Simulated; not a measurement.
**BSiH5 (boranylsilane) at B3LYP/6-31G(d) (spherical functions)**

What is the electronic atomisation energy of BSiH5 (boranylsilane) at B3LYP/6-31G* (spherical functions)? 

Program for the calculation: unnamed code.

46 further runs of the same task are left out: 46 set aside as unsound or not needed.

**1. The molecule**

BSiH5: 7 atoms, total charge 0, spin state singlet. As SMILES, `B[SiH3]`. The coordinates come from a PBE0-D4/def2-TZVP relaxation.

Bond lengths: B1–Si2 2.010 Å, B1–H3 1.196 Å, B1–H4 1.195 Å, Si2–H5 1.492 Å, Si2–H6 1.492 Å, Si2–H7 1.487 Å. Angles: B1–Si2–H5 108.8°, B1–Si2–H6 108.8°, B1–Si2–H7 115.1°, Si2–B1–H3 118.9°, Si2–B1–H4 123.6°, H5–Si2–H6 107.3°, H5–Si2–H7 108.3°, H6–Si2–H7 108.3°, H3–B1–H4 117.5°.

**2. The energy at B3LYP/6-31G(d) (spherical functions)**

Contents of molecule.yaml:

```yaml
basis:
  gaussian:
    orbitals: 6-31G_st_-spherical.json
crystal:
  periodic: [false, false, false]
  atoms:
    - {symbol: B, position_ang: [-0.043200, -1.189000, 0.204300]}
    - {symbol: Si, position_ang: [0.089100, 0.785300, -0.148500]}
    - {symbol: H, position_ang: [-1.126000, -1.690600, 0.290100]}
    - {symbol: H, position_ang: [0.906400, -1.902500, 0.335400]}
    - {symbol: H, position_ang: [-0.616000, 1.093400, -1.427200]}
    - {symbol: H, position_ang: [-0.623600, 1.516700, 0.939600]}
    - {symbol: H, position_ang: [1.474500, 1.318800, -0.239500]}
hamiltonian:
  xc: {name: B3LYP}
accuracy: high
output: {orbitals: {seedname: orbitals}}
```

The basis set 6-31G* is read from a file made from the Basis Set Exchange's data (not shown).

On the command line:

```
$ dft run molecule.yaml --threads 1 --pin off --max-ram 3480MiB --events-out events.jsonl --progress --plain --runs-dir runs
```

Standard output:

```text
Warning: RAYON_NUM_THREADS=1 ignored (pool sized by the plan → 1); use --threads N
Functional definition: B3LYP
  name "B3LYP"
  parameter a0 = 0.2
  parameter ax = 0.72
  parameter ac = 0.81
  exchange = (1 - a0 - ax)*slater_x + ax*b88_x + a0*exact_x
  correlation = (1 - ac)*vwn_rpa_c + ac*lyp_c
960 factors; integrals over basis functions are off by at most 3.8e-9 eV
mean field evaluation 1: about -8633.6715 eV, gradient 1.2e1 eV
mean field evaluation 2: about -8634.0766 eV, gradient 6.6e0 eV
mean field evaluation 4: about -8634.2420 eV, gradient 1.7e-1 eV
mean field evaluation 8: about -8634.2348 eV, gradient 4.9e-4 eV
mean field evaluation 16: about -8634.2348 eV, gradient 4.2e-8 eV
mean field -8634.23476969 eV, -317.3022752914 hartree, gradient 4.2e-8 eV, S^2 0.000000; 0 other end points of the search recorded, 0 dependent functions left out
reference -8634.23480713 eV, -317.3022766674 hartree; 12, 12 occupied and 30, 30 virtual orbitals, 960 factors
Total energy: -8634.23480713 eV, -317.3022766674 hartree
```

Wall time 2.2 s (1 thread of Arm Neoverse V1, shared host); peak memory 0.12 GiB.

**3. The B atom, same level**

Contents of job.yaml:

```yaml
crystal:
  periodic: [false, false, false]
  atoms:
    - symbol: B
      position_ang: [0.000000, 0.000000, 0.000000]
basis:
  gaussian: {orbitals: 6-31G_st_-spherical.json}
magnetization: {spin_polarized: true, initial_magnetization: 1}
hamiltonian: {xc: {name: B3LYP}}
accuracy: high
```

The basis set 6-31G* is read from a file made from the Basis Set Exchange's data (not shown).

Run the same way, it converges to -24.65384 Eh (log not shown).

**4. The H atom**

Contents of run.yaml:

```yaml
crystal:
  periodic: [false, false, false]
  atoms:
    - {symbol: H, position_ang: [0.000000, 0.000000, 0.000000]}
basis:
  gaussian:
    orbitals: "6-31G*"
magnetization:
  spin_polarized: true
  initial_magnetization: 1
hamiltonian:
  xc: {name: B3LYP}
accuracy: high
```

Run the same way, it converges to -0.50027 Eh (log not shown).

**5. The Si atom at the same level**

Contents of input.yaml:

```yaml
crystal:
  periodic: [false, false, false]
  atoms:
    - symbol: Si
      position_ang: [0.000000, 0.000000, 0.000000]
basis:
  gaussian:
    orbitals: 6-31G_st_-spherical.json
magnetization:
  spin_polarized: true
  initial_magnetization: 2
hamiltonian:
  xc: {name: B3LYP}
accuracy: high
```

The basis set 6-31G* is read from a file made from the Basis Set Exchange's data (not shown).

Run the same way, it converges to -289.36979 Eh (log not shown).

**6. Summary of results**

Level: B3LYP/6-31G* (spherical functions).

| quantity | value |
| --- | --- |
| molecule: total energy | -317.30228 Eh |
| molecule: HOMO energy | -8.13 eV |
| molecule: LUMO energy | -2.36 eV |
| molecule: HOMO–LUMO gap | 5.77 eV |
| B atom: total energy | -24.65384 Eh |
| B atom: ⟨S²⟩ | 0.752 |
| H atom: total energy | -0.50027 Eh |
| H atom: ⟨S²⟩ | 0.750 |
| Si atom: total energy | -289.36979 Eh |
| Si atom: ⟨S²⟩ | 2.002 |
| electronic atomisation energy | 21.151 eV |

What this shows: Taking the molecule apart into free atoms costs 21.15 eV (2041 kJ/mol), before zero-point energy and without spin-orbit coupling.
